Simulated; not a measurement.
# SrAl: what a guessed cell relaxes into, part 2 of 3

The task: take a trial cell of SrAl to zero force and stress.

DFT PBE, scalar-relativistic, plane waves, PAW. The steps go on from the part before.

## (3) Coarse relaxation

Contents of input.yaml:

```yaml
crystal:
  lattice:
    - [3.350681, 0.0, 0.0]
    - [-1.675341, 2.901775, 0.0]
    - [0.0, 0.0, 17.0]
  atoms:
    - { symbol: Sr, position: [0.0, 0.0, 0.42360673] }
    - { symbol: Al, position: [0.0, 0.0, 0.57639327] }
  periodic: [true, true, false]
basis:
  ecutwfc: 420
kpoints:
  mp_grid: { grid: [6, 6, 1] }
hamiltonian:
  xc: pbe
scf:
  occupations: { method: gaussian, width: 0.1 }
  lower_state_search: "off"
output:
  forces: true
  stress: true
  eigenvalues: true
relax:
  adjacent_minimum: "off"
  f_tol: 0.04
  max_steps: 70
  cell: { stress_2d_tol: 0.16 }
```

Launch:

```
dft run input.yaml --threads 1 --pin off --max-ram 2048MiB --backend cpu --events-out ev --progress --plain --runs-dir out
```

What it wrote:

```text
Warning: crystal.periodic: the lattice vector that does not repeat stood 0.000° off the slab's normal, 17.000 Å along it as the deck builds it. The run solves the slab on a vector along the normal, 28.995 Å long, with every atom where it was (on the deck's vector they left 14.40 Å outside them, and the widest stretch free of ions among them is 2.60 Å). A fractional position that the run reports is one of the run's cell, which starts as this one, and not of the deck's: it goes into a deck with that cell's vectors. The slab on that cell runs as it stands in a deck that lists each atom with its symbol and moment, types crystal.periodic and leaves out crystal.checkpoint, crystal.saddle_side, crystal.structure_sha256, crystal.space_group, crystal.setting, crystal.reduce_to_primitive, crystal.supercell, crystal.defects and each atom's wyckoff. Where those keys changed the vectors of the plane, lay the indices of each lattice_plane and lattice_line anew on these rows. Along the normal they count this vector already. An outside_sphere can name other atoms there (type this run's as sites). In the order of the run's atom list the slab is: crystal.lattice: [[3.350681, 0.0, 0.0], [-1.675341, 2.901775, 0.0], [0.0, -0.0, 28.99474236]]; position: [0.0, 0.0, 0.24836621483261215]; position: [0.0, 0.0, 0.337946979088108];
Warning: RAYON_NUM_THREADS=1 ignored (pool sized by the plan → 1); use --threads N
crystal.periodic: the lattice vector that does not repeat stood 0.000° off the slab's normal, 17.000 Å along it as the deck builds it. The run solves the slab on a vector along the normal, 28.995 Å long, with every atom where it was (on the deck's vector they left 14.40 Å outside them, and the widest stretch free of ions among them is 2.60 Å). A fractional position that the run reports is one of the run's cell, which starts as this one, and not of the deck's: it goes into a deck with that cell's vectors. The slab on that cell runs as it stands in a deck that lists each atom with its symbol and moment, types crystal.periodic and leaves out crystal.checkpoint, crystal.saddle_side, crystal.structure_sha256, crystal.space_group, crystal.setting, crystal.reduce_to_primitive, crystal.supercell, crystal.defects and each atom's wyckoff. Where those keys changed the vectors of the plane, lay the indices of each lattice_plane and lattice_line anew on these rows. Along the normal they count this vector already. An outside_sphere can name other atoms there (type this run's as sites). In the order of the run's atom list the slab is: crystal.lattice: [[3.350681, 0.0, 0.0], [-1.675341, 2.901775, 0.0], [0.0, -0.0, 28.99474236]]; position: [0.0, 0.0, 0.24836621483261215]; position: [0.0, 0.0, 0.337946979088108];
Engine: dft, aarch64-unknown-linux-gnu
Pseudopotentials: kind: paw
Pseudopotential: Sr, paw, valence charge 10, recommended cutoff 420 eV (normal), Sr.paw
Pseudopotential: Al, paw, valence charge 3, recommended cutoff 420 eV (normal), Al.paw
Functional definition: PBE
  parameter kappa = 0.804
  parameter beta = 0.06672455060314922
  exchange = pbe_x(kappa = kappa, mu = beta*pi^2/3)
  correlation = pbe_c(beta = beta)
Crystal: 2 atoms, lattice volume = 281.914 Å³
Basis set: ecut = 420 eV, 5581 PW (Γ), exchange–correlation on 48×48×400 points (8 copies of the dense FFT grid, shifted against one another)
Bands: 11, of which v1, the nominal top of the filled ones, is band 7 counted from 1 (6 counted from 0)
Symmetry: 12 space group operations
Space group: P6mm (ITA 183), of the structure as read, at distance tolerance 6.6e-5 Å
k-points: 7 of 36
Non-local potential: Sr, projectors of the file, l = 0: 3, l = 1: 2, l = 2: 2
Non-local potential: Al, projectors of the file, l = 0: 2, l = 1: 2, l = 2: 1
PAW form: soft (Blöchl's): semilocal exchange-correlation on the pseudo side does not see the compensation charge
PAW one-centre angular grid: Sr, 110 points (default); XC on 64 Gauss nodes
PAW one-centre angular grid: Al, 110 points (default); XC on 64 Gauss nodes
Initial density: superposition of atomic densities (neutral atoms: chi_scale 0, normalization atom), corrected by the library's trained network
Initial wavefunctions: pseudopotential atomic-orbital guess
Functional: x = pbe(κ = 0.804, μ = 0.2195149727645171), c = pbe(β = 0.06672455060314922)
SCF iter   1: F=—  HF=-4078.925791 eV  |F-HF|=—  |Δ(HF+E_count)|=         —  Δρ=4.63e-3  dr2=2.09e0  ethr=1.77e-3  ⟨swp⟩=18.0  Hψ=1141  notcnv=0
preconditioner: auto → none  [insulator: Δε(μ)=0.437 eV  Ē_g=4.391 eV  σ=0.100 eV  W_gap=1.00  n_scr=14 (ndim 8)  ℏωp=4.9 eV  f_vac=0.711  D(μ)=0.04/eV (n_scr^D=0)  ε∞_Penn≈2.3]
SCF iter   2: F=—  HF=-4087.012032 eV  |F-HF|=—  |Δ(HF+E_count)|=    8.09e0  Δρ=3.30e-2  dr2=1.33e2  ethr=1.77e-3  ⟨swp⟩=7.3  Hψ=366  notcnv=0  recentre
preconditioner: auto → LDOS  [insulator: Δε(μ)=0.210 eV  Ē_g=3.451 eV  σ=0.100 eV  W_gap=0.58  n_scr=14 (ndim 8)  ℏωp=4.9 eV  f_vac=0.710  D(μ)=3.72/eV (n_scr^D=14)  ε∞_Penn≈3.1  β→1.0]
SCF iter   3: F=—  HF=-4078.823984 eV  |F-HF|=—  |Δ(HF+E_count)|=    8.19e0  Δρ=1.60e-3  dr2=4.57e-2  ethr=1.77e-3  ⟨swp⟩=5.6  Hψ=324  notcnv=0  defer=1
SCF iter   4: F=—  HF=-4078.818749 eV  |F-HF|=—  |Δ(HF+E_count)|=   5.24e-3  Δρ=8.34e-4  dr2=1.27e-2  ethr=3.52e-4  ⟨swp⟩=2.1  Hψ=150  notcnv=0  defer=1
SCF iter   5: F=—  HF=-4078.817102 eV  |F-HF|=—  |Δ(HF+E_count)|=   1.65e-3  Δρ=3.22e-4  dr2=8.68e-4  ethr=9.75e-5  ⟨swp⟩=2.3  Hψ=145  notcnv=0  defer=1
SCF iter   6: F=—  HF=-4078.817176 eV  |F-HF|=—  |Δ(HF+E_count)|=   7.39e-5  Δρ=1.79e-4  dr2=3.03e-4  ethr=6.68e-6  ⟨swp⟩=3.1  Hψ=169  notcnv=0  defer=1
SCF iter   7: F=—  HF=-4078.817145 eV  |F-HF|=—  |Δ(HF+E_count)|=   3.10e-5  Δρ=4.86e-5  dr2=9.37e-5  ethr=2.33e-6  ⟨swp⟩=2.6  Hψ=125  notcnv=0  defer=1
SCF iter   8: F=—  HF=-4078.817083 eV  |F-HF|=—  |Δ(HF+E_count)|=   6.20e-5  Δρ=2.97e-5  dr2=1.73e-5  ethr=7.21e-7  ⟨swp⟩=1.6  Hψ=83  notcnv=0  defer=1
SCF iter   9: F=—  HF=-4078.817081 eV  |F-HF|=—  |Δ(HF+E_count)|=   1.95e-6  Δρ=8.81e-6  dr2=4.03e-7  ethr=1.33e-7  ⟨swp⟩=2.1  Hψ=109  notcnv=0  defer=1
SCF iter  10: F=-4078.817081 eV  HF=-4078.817081 eV  |F-HF|=1.77e-8  |Δ(HF+E_count)|=   3.16e-8  Δρ=1.73e-6  dr2=2.97e-8  ethr=7.69e-10  ⟨swp⟩=15.6  Hψ=682  notcnv=0
SCF 1 converged in 10 iterations: F = -4078.817081 eV  dr2 = 2.97e-8
relax step   1: F+E_penalty+E_count = -4078.81708105 eV  Δ(F+E_penalty+E_count) = +0.000e0 eV  max|allowed force component| = 2.517e0 eV/Å  Δτ_max = 0.0000 Å  P = +2.145 N/m  Ω = 281.914 Å³  fix = [c, alpha, beta]  reactions: c +0.000 N/m  (10 SCF iters, dr2 threshold 1.00e-7 eV, accepted)
Crystal: 2 atoms, lattice volume = 292.751 Å³
Basis set: ecut = 420 eV, 5725 PW (Γ), exchange–correlation on 48×48×400 points (8 copies of the dense FFT grid, shifted against one another)
Initial density: handed on by an earlier stage of this run
Initial wavefunctions: those handed on with the density
SCF iter   1: F=—  HF=-4079.450349 eV  |F-HF|=—  |Δ(HF+E_count)|=         —  Δρ=4.63e-3  dr2=4.26e-1  ethr=3.10e-3  ⟨swp⟩=13.1  Hψ=902  notcnv=0
preconditioner: auto → LDOS  [insulator: Δε(μ)=0.432 eV  Ē_g=4.033 eV  σ=0.100 eV  W_gap=0.72  n_scr=14 (ndim 8)  ℏωp=4.9 eV  f_vac=0.692  D(μ)=6.00/eV (n_scr^D=16)  ε∞_Penn≈2.4  β→1.0]
SCF iter   2: F=—  HF=-4079.364762 eV  |F-HF|=—  |Δ(HF+E_count)|=   8.56e-2  Δρ=2.60e-3  dr2=3.34e-2  ethr=3.10e-3  ⟨swp⟩=3.0  Hψ=174  notcnv=0
SCF iter   3: F=—  HF=-4079.380719 eV  |F-HF|=—  |Δ(HF+E_count)|=   1.60e-2  Δρ=9.16e-4  dr2=1.76e-2  ethr=2.57e-4  ⟨swp⟩=3.3  Hψ=164  notcnv=0
SCF iter   4: F=—  HF=-4079.380784 eV  |F-HF|=—  |Δ(HF+E_count)|=   6.58e-5  Δρ=4.59e-4  dr2=3.22e-3  ethr=1.36e-4  ⟨swp⟩=1.7  Hψ=88  notcnv=0
SCF iter   5: F=—  HF=-4079.381176 eV  |F-HF|=—  |Δ(HF+E_count)|=   3.92e-4  Δρ=1.29e-4  dr2=4.51e-4  ethr=2.47e-5  ⟨swp⟩=2.3  Hψ=104  notcnv=0
SCF iter   6: F=—  HF=-4079.381205 eV  |F-HF|=—  |Δ(HF+E_count)|=   2.89e-5  Δρ=4.38e-5  dr2=6.42e-5  ethr=3.47e-6  ⟨swp⟩=2.4  Hψ=104  notcnv=0
SCF iter   7: F=—  HF=-4079.381154 eV  |F-HF|=—  |Δ(HF+E_count)|=   5.16e-5  Δρ=1.94e-5  dr2=1.13e-5  ethr=4.94e-7  ⟨swp⟩=2.0  Hψ=108  notcnv=0
SCF iter   8: F=—  HF=-4079.381154 eV  |F-HF|=—  |Δ(HF+E_count)|=   5.35e-7  Δρ=7.81e-6  dr2=2.13e-7  ethr=1.54e-9  ⟨swp⟩=11.1  Hψ=680  notcnv=0
SCF iter   9: F=-4079.381154 eV  HF=-4079.381154 eV  |F-HF|=1.07e-8  |Δ(HF+E_count)|=   1.73e-7  Δρ=3.36e-6  dr2=5.51e-8  ethr=1.54e-9  ⟨swp⟩=7.4  Hψ=425  notcnv=0
SCF 2 converged in 9 iterations: F = -4079.381154 eV  dr2 = 5.51e-8
relax step   2: F+E_penalty+E_count = -4079.38115438 eV  Δ(F+E_penalty+E_count) = -5.641e-1 eV  max|allowed force component| = 4.893e-1 eV/Å  Δτ_max = 0.1930 Å  P = +1.939 N/m  Ω = 292.751 Å³  energy of the carried Pulay correction = -2.065e-4 eV  fix = [c, alpha, beta]  reactions: c +0.000 N/m  (9 SCF iters, dr2 threshold 2.00e-7 eV, accepted)
Crystal: 2 atoms, lattice volume = 307.660 Å³
Basis set: ecut = 420 eV, 5995 PW (Γ), exchange–correlation on 48×48×400 points (8 copies of the dense FFT grid, shifted against one another)
iter 1 solved again at ethr=7.01e-4 eV; its pass at ethr=3.10e-3 eV (dr2=9.12e-2 eV) is discarded
SCF iter   1: F=—  HF=-4079.480722 eV  |F-HF|=—  |Δ(HF+E_count)|=         —  Δρ=1.58e-3  dr2=6.98e-2  ethr=7.01e-4  ⟨swp⟩=2.1  Hψ=915  notcnv=0
preconditioner: auto → LDOS  [insulator: Δε(μ)=0.427 eV  Ē_g=3.956 eV  σ=0.100 eV  W_gap=0.66  n_scr=14 (ndim 8)  ℏωp=4.7 eV  f_vac=0.689  D(μ)=5.72/eV (n_scr^D=16)  ε∞_Penn≈2.4  β→1.0]
SCF iter   2: F=—  HF=-4079.467975 eV  |F-HF|=—  |Δ(HF+E_count)|=   1.27e-2  Δρ=7.24e-4  dr2=3.42e-3  ethr=5.37e-4  ⟨swp⟩=2.4  Hψ=127  notcnv=0
SCF iter   3: F=—  HF=-4079.470836 eV  |F-HF|=—  |Δ(HF+E_count)|=   2.86e-3  Δρ=2.55e-4  dr2=1.15e-3  ethr=2.63e-5  ⟨swp⟩=3.1  Hψ=149  notcnv=0
SCF iter   4: F=—  HF=-4079.470798 eV  |F-HF|=—  |Δ(HF+E_count)|=   3.82e-5  Δρ=1.02e-4  dr2=1.04e-4  ethr=8.87e-6  ⟨swp⟩=2.4  Hψ=112  notcnv=0
SCF iter   5: F=—  HF=-4079.470732 eV  |F-HF|=—  |Δ(HF+E_count)|=   6.56e-5  Δρ=3.94e-5  dr2=6.33e-6  ethr=8.00e-7  ⟨swp⟩=2.9  Hψ=128  notcnv=0
SCF iter   6: F=—  HF=-4079.470740 eV  |F-HF|=—  |Δ(HF+E_count)|=   7.34e-6  Δρ=1.62e-5  dr2=1.45e-6  ethr=4.87e-8  ⟨swp⟩=3.1  Hψ=146  notcnv=0
SCF iter   7: F=-4079.470741 eV  HF=-4079.470741 eV  |F-HF|=2.02e-7  |Δ(HF+E_count)|=   1.38e-6  Δρ=4.65e-6  dr2=1.07e-7  ethr=1.54e-9  ⟨swp⟩=9.9  Hψ=624  notcnv=0
SCF 3 converged in 7 iterations: F = -4079.470741 eV  dr2 = 1.07e-7
relax step   3: F+E_penalty+E_count = -4079.47074141 eV  Δ(F+E_penalty+E_count) = -8.959e-2 eV  max|allowed force component| = 2.195e-1 eV/Å  Δτ_max = 0.0565 Å  P = +1.232 N/m  Ω = 307.660 Å³  energy of the carried Pulay correction = -4.783e-4 eV  fix = [c, alpha, beta]  reactions: c +0.000 N/m  (7 SCF iters, dr2 threshold 2.00e-7 eV, accepted)
Crystal: 2 atoms, lattice volume = 330.945 Å³
Basis set: ecut = 420 eV, 6373 PW (Γ), exchange–correlation on 48×48×400 points (8 copies of the dense FFT grid, shifted against one another)
iter 1 solved again at ethr=8.04e-4 eV; its pass at ethr=3.10e-3 eV (dr2=1.05e-1 eV) is discarded
SCF iter   1: F=—  HF=-4079.534394 eV  |F-HF|=—  |Δ(HF+E_count)|=         —  Δρ=1.73e-3  dr2=9.96e-2  ethr=8.04e-4  ⟨swp⟩=1.7  Hψ=898  notcnv=0
preconditioner: auto → LDOS  [insulator: Δε(μ)=0.293 eV  Ē_g=3.825 eV  σ=0.100 eV  W_gap=0.54  n_scr=14 (ndim 8)  ℏωp=4.6 eV  f_vac=0.687  D(μ)=4.60/eV (n_scr^D=14)  ε∞_Penn≈2.4  β→1.0]
SCF iter   2: F=—  HF=-4079.519183 eV  |F-HF|=—  |Δ(HF+E_count)|=   1.52e-2  Δρ=7.11e-4  dr2=4.56e-3  ethr=7.66e-4  ⟨swp⟩=2.0  Hψ=116  notcnv=0
SCF iter   3: F=—  HF=-4079.520979 eV  |F-HF|=—  |Δ(HF+E_count)|=   1.80e-3  Δρ=2.65e-4  dr2=1.74e-3  ethr=3.51e-5  ⟨swp⟩=2.7  Hψ=136  notcnv=0
SCF iter   4: F=—  HF=-4079.520852 eV  |F-HF|=—  |Δ(HF+E_count)|=   1.27e-4  Δρ=7.01e-5  dr2=1.41e-4  ethr=1.34e-5  ⟨swp⟩=1.7  Hψ=90  notcnv=0
SCF iter   5: F=—  HF=-4079.520795 eV  |F-HF|=—  |Δ(HF+E_count)|=   5.67e-5  Δρ=2.89e-5  dr2=1.36e-5  ethr=1.09e-6  ⟨swp⟩=2.6  Hψ=114  notcnv=0
SCF iter   6: F=—  HF=-4079.520796 eV  |F-HF|=—  |Δ(HF+E_count)|=   1.04e-6  Δρ=2.50e-5  dr2=4.34e-6  ethr=1.05e-7  ⟨swp⟩=2.7  Hψ=139  notcnv=0
SCF iter   7: F=—  HF=-4079.520795 eV  |F-HF|=—  |Δ(HF+E_count)|=   7.57e-7  Δρ=5.01e-6  dr2=2.77e-7  ethr=3.34e-8  ⟨swp⟩=2.3  Hψ=114  notcnv=0
SCF iter   8: F=-4079.520795 eV  HF=-4079.520795 eV  |F-HF|=1.24e-9  |Δ(HF+E_count)|=   7.90e-8  Δρ=2.42e-6  dr2=5.50e-8  ethr=1.54e-9  ⟨swp⟩=10.7  Hψ=533  notcnv=0
the search or the solves at the SCF's close seem to have found levels that the self-consistency loop had missed (the run counts 1). By its estimate they hold under 1e-12 electrons; where the run keeps them, the occupations were computed again with them
SCF 4 converged in 8 iterations: F = -4079.520795 eV  dr2 = 5.50e-8
relax step   4: F+E_penalty+E_count = -4079.52079531 eV  Δ(F+E_penalty+E_count) = -5.005e-2 eV  max|allowed force component| = 2.020e-2 eV/Å  Δτ_max = 0.0601 Å  P = +0.255 N/m  Ω = 330.945 Å³  energy of the carried Pulay correction = -8.764e-4 eV  fix = [c, alpha, beta]  reactions: c +0.000 N/m  (8 SCF iters, dr2 threshold 2.00e-7 eV, accepted)
Crystal: 2 atoms, lattice volume = 338.797 Å³
Basis set: ecut = 420 eV, 6589 PW (Γ), exchange–correlation on 48×48×400 points (8 copies of the dense FFT grid, shifted against one another)
iter 1 solved again at ethr=4.84e-5 eV; its pass at ethr=3.10e-3 eV (dr2=6.29e-3 eV) is discarded
SCF iter   1: F=—  HF=-4079.523366 eV  |F-HF|=—  |Δ(HF+E_count)|=         —  Δρ=4.18e-4  dr2=6.28e-3  ethr=4.84e-5  ⟨swp⟩=3.7  Hψ=822  notcnv=0
preconditioner: auto → LDOS  [insulator: Δε(μ)=0.239 eV  Ē_g=3.785 eV  σ=0.100 eV  W_gap=0.51  n_scr=14 (ndim 8)  ℏωp=4.5 eV  f_vac=0.687  D(μ)=3.97/eV (n_scr^D=12)  ε∞_Penn≈2.4  β→1.0]
SCF iter   2: F=—  HF=-4079.522543 eV  |F-HF|=—  |Δ(HF+E_count)|=   8.23e-4  Δρ=1.73e-4  dr2=5.89e-4  ethr=4.83e-5  ⟨swp⟩=1.4  Hψ=80  notcnv=0
SCF iter   3: F=—  HF=-4079.522567 eV  |F-HF|=—  |Δ(HF+E_count)|=   2.40e-5  Δρ=8.26e-5  dr2=1.50e-4  ethr=4.53e-6  ⟨swp⟩=1.7  Hψ=90  notcnv=0
SCF iter   4: F=—  HF=-4079.522564 eV  |F-HF|=—  |Δ(HF+E_count)|=   2.71e-6  Δρ=2.54e-5  dr2=1.46e-5  ethr=1.15e-6  ⟨swp⟩=2.0  Hψ=99  notcnv=0
SCF iter   5: F=—  HF=-4079.522484 eV  |F-HF|=—  |Δ(HF+E_count)|=   7.98e-5  Δρ=1.05e-5  dr2=6.72e-7  ethr=1.12e-7  ⟨swp⟩=3.1  Hψ=136  notcnv=0
SCF iter   6: F=-4079.522485 eV  HF=-4079.522485 eV  |F-HF|=8.03e-8  |Δ(HF+E_count)|=   5.78e-7  Δρ=3.63e-6  dr2=8.70e-8  ethr=7.86e-10  ⟨swp⟩=12.7  Hψ=619  notcnv=0
SCF 5 converged in 6 iterations: F = -4079.522485 eV  dr2 = 8.70e-8
relax step   5: F+E_penalty+E_count = -4079.52248500 eV  Δ(F+E_penalty+E_count) = -1.690e-3 eV  max|allowed force component| = 1.010e-2 eV/Å  Δτ_max = 0.0074 Å  P = -0.061 N/m  Ω = 338.797 Å³  energy of the carried Pulay correction = -1.004e-3 eV  fix = [c, alpha, beta]  reactions: c -0.000 N/m  (6 SCF iters, dr2 threshold 1.02e-7 eV, accepted)
Basis set: ecut = 420 eV, 6589 PW (Γ), exchange–correlation on 50×50×400 points (8 copies of the dense FFT grid, shifted against one another)
Initial wavefunctions: pseudopotential atomic-orbital guess (no wavefunctions were taken with the density)
iter 1 solved again at ethr=9.93e-6 eV; its pass at ethr=3.10e-3 eV (dr2=1.29e-3 eV) is discarded
SCF iter   1: F=—  HF=-4079.525086 eV  |F-HF|=—  |Δ(HF+E_count)|=         —  Δρ=4.84e-5  dr2=8.10e-6  ethr=9.93e-6  ⟨swp⟩=4.4  Hψ=1335  notcnv=0
eigensolver tolerance schedule: the retry pair's looser diagonalisation over-reported the residual by 158.24 of it (diagonalisation noise at 1.03 of the residual, at the tolerance the schedule requests for it); recorded, not acted on — ethr = c·dr2/N_el stays at c = 1.0e-1
preconditioner: auto → LDOS  [insulator: Δε(μ)=0.221 eV  Ē_g=3.779 eV  σ=0.100 eV  W_gap=0.50  n_scr=14 (ndim 8)  ℏωp=4.5 eV  f_vac=0.687  D(μ)=3.88/eV (n_scr^D=12)  ε∞_Penn≈2.4  β→1.0]
SCF iter   2: F=—  HF=-4079.525118 eV  |F-HF|=—  |Δ(HF+E_count)|=   3.29e-5  Δρ=8.95e-6  dr2=1.22e-6  ethr=6.23e-8  ⟨swp⟩=3.4  Hψ=178  notcnv=0
SCF iter   3: F=—  HF=-4079.525109 eV  |F-HF|=—  |Δ(HF+E_count)|=   9.59e-6  Δρ=2.49e-6  dr2=6.65e-8  ethr=9.39e-9  ⟨swp⟩=2.6  Hψ=123  notcnv=0
SCF iter   4: F=—  HF=-4079.525109 eV  |F-HF|=—  |Δ(HF+E_count)|=   5.92e-8  Δρ=9.17e-7  dr2=1.86e-8  ethr=5.12e-10  ⟨swp⟩=3.0  Hψ=147  notcnv=0
SCF iter   5: F=—  HF=-4079.525109 eV  |F-HF|=—  |Δ(HF+E_count)|=   7.67e-9  Δρ=4.31e-7  dr2=5.51e-9  ethr=1.43e-10  ⟨swp⟩=2.4  Hψ=113  notcnv=0
SCF iter   6: F=—  HF=-4079.525109 eV  |F-HF|=—  |Δ(HF+E_count)|=   2.64e-9  Δρ=1.48e-7  dr2=3.75e-10  ethr=4.24e-11  ⟨swp⟩=1.1  Hψ=78  notcnv=0
SCF iter   7: F=-4079.525109 eV  HF=-4079.525109 eV  |F-HF|=1.43e-10  |Δ(HF+E_count)|=  6.26e-10  Δρ=3.16e-8  dr2=6.95e-12  ethr=1.00e-12  ⟨swp⟩=11.1  Hψ=491  notcnv=0
SCF 6 converged in 7 iterations: F = -4079.525109 eV  dr2 = 6.95e-12
relax step   6: F+E_penalty+E_count = -4079.52510892 eV  Δ(F+E_penalty+E_count) = -2.624e-3 eV  max|allowed force component| = 9.719e-3 eV/Å  Δτ_max = 0.0000 Å  P = -0.033 N/m  Ω = 338.797 Å³  fix = [c, alpha, beta]  reactions: c -0.000 N/m  stress off target by 3.32e-2 N/m on what of the cell is left free  SCF on the basis re-selected at this cell (its energy is not comparable with the rows above)  (7 SCF iters)
basis re-selected at this cell: Δ(F+E_penalty+E_count) = -2.624e-3 eV, ΔP = +0.028 N/m vs the last step (what re-selecting the basis moved, of the pressure what is left beyond the Pulay correction that the steps carried, after the strain that the cell walked since its last selection, with what the two solves' SCF thresholds leave and, on support functions, any second-order correction that the steps lacked; it is no measure of the basis error at this ecutwfc). The dense FFT grid was sized anew with the basis: this SCF ran on 25×25×200 points, the steps before it on 24×24×200, so part of this shift can come from that change (see relax.cell in the input reference). This SCF's stress stands 3.32e-2 N/m from its target on what of the cell is left free (relax.cell.stress_2d_tol is 1.60e-1 N/m) and its largest allowed force component is 9.72e-3 eV/Å (relax.f_tol is 4.00e-2 eV/Å): within both
SCF converged after 7 iterations
Free energy (F): -4079.525109 eV
Harris-Foulkes:  -4079.525109 eV  (|F-HF|=1.43e-10)
Internal energy: -4079.505731 eV  (E = F + TS)
E sigma→0 (E₀):  -4079.515420 eV
Entropy (-TS):   -0.019378 eV (-9.689 meV/atom)
Fermi energy:    -3.507099 eV
--- Per-component energies (eV) ---
  E_band       = -238.544802
  E_kinetic    = 260.066779
  E_local      = -8069.715542  (includes V_loc(G=0)·N_el)
  E_nonlocal   = 214.244627
  E_hartree    = 3792.555089
  E_xc         = -208.010046
  E_vxc        = -184.246639  (∫ρ·V_xc dr)
  E_paw        = -3161.702659  (= ΣΔE_a)
  E_vpaw       = -44.004126  (= ΣTr[D̂ρ^β])
  E_aug_tail   = -0.000003  (compensation charges beyond the density's cutoff)
  E_ewald      = 3093.056024
  E_smearing   = -0.019378  (= −TS)
  E_closure    = -0.000000  (closes the sum)
  Σ components = -4079.525109   (vs F -4079.525109, Δ=0.00e0)
--- Forces (eV/Å), atoms counted from 1 ---
  atom   1  Sr     0.00000000     0.00000000    -0.00971935
  atom   2  Al    -0.00000000    -0.00000000     0.00971902
  max |Σ_I F_I| component: 3.23e-7 eV/Å
--- 2D stress c σ (N/m, compression-positive) ---
       -0.033245       0.000000      -0.000000
        0.000000      -0.033245      -0.000000
       -0.000000      -0.000000      -0.000000
  P = ½ c Tr σ = -0.0332 N/m
--- Band table (eV; the first three rows and the last of 7) ---
  k-point 0: bands = ["-39.8442", "-21.9337", "-21.5486", "-21.5486", "-9.2127", "-6.2721", "-4.0324", "-3.0559", "-0.6843", "-0.6234", "-0.6234"]
  k-point 1: bands = ["-39.8278", "-21.9088", "-21.7141", "-21.5852", "-8.8304", "-5.6832", "-3.7597", "-2.7502", "-1.4188 (-1.4188°)", "-0.5024", "-0.0306"]
  k-point 2: bands = ["-39.7947", "-22.0282", "-21.8585", "-21.6572", "-7.7393", "-4.4196", "-3.3199", "-2.8426", "-2.5536", "-1.2185", "-0.3504"]
  k-point 6: bands = ["-39.7698", "-21.9895", "-21.9895", "-21.8205", "-5.9782", "-3.7268", "-3.7268", "-2.4294", "-2.4294", "-1.8612", "-1.3602"]
  ° read free of the cell's end (the report's vacuum.weakly_bound_levels)
--- Relaxed structure (5 steps of the walk, 5 accepted, 1 SCFs on fresh bases) ---
  F+E_penalty+E_count = -4079.52510892 eV   max|allowed force component| = 9.719e-3 eV/Å   (the final SCF, on the basis selected at the relaxed cell)
  cell:  # Å, volume = 338.7973 Å³
    - [3.6732037058699687, 3.164618027810278e-7, -1.4957561266843481e-80]
    - [-1.836602126998945, 3.1810875643276346, 6.099790810551122e-81]
    - [-1.2943357522638434e-79, -1.377897594159895e-80, 28.99474236]
  atoms:
    - { symbol: Sr, position: [4.513173357250743e-18, 2.0219847091418853e-18, 0.23743009065128118] }
    - { symbol: Al, position: [-4.513173357250743e-18, -2.0219847091418853e-18, 0.348883103269439] }
```

Wall time 26 s (1 thread of Arm Neoverse V1, shared host); peak memory 0.41 GiB.

Relaxation path:

```
step  energy from step 1 (eV/cell)  largest force component (eV/Å)  area (Å²)
   1                        0.0000                          2.5173      9.723
   2                       -0.5641                          0.4893     10.097
   3                       -0.6537                          0.2195     10.611
   4                       -0.7037                          0.0202     11.414
   5                       -0.7054                          0.0101     11.685
   6                       -0.7080                          0.0097     11.685
```

Step 1 is the start. The plane-wave basis is chosen anew at step 6, where the geometry repeats and the energy can jump. The program itself set the box along c to 29.0 Å, to cut off the images.

```
                                               before          after
                                 a (Å)          3.351          3.673
                                 b (Å)          3.351          3.673
                                 γ (°)          120.0          120.0
                        area (Å²/atom)           4.86           5.84
thickness between outermost nuclei (Å)           2.60           3.23
                 shortest distance (Å)          2.597          3.232
                           layer group  p6mm (No. 77)  p6mm (No. 77)
```

(Continued in part 3 of 3.)
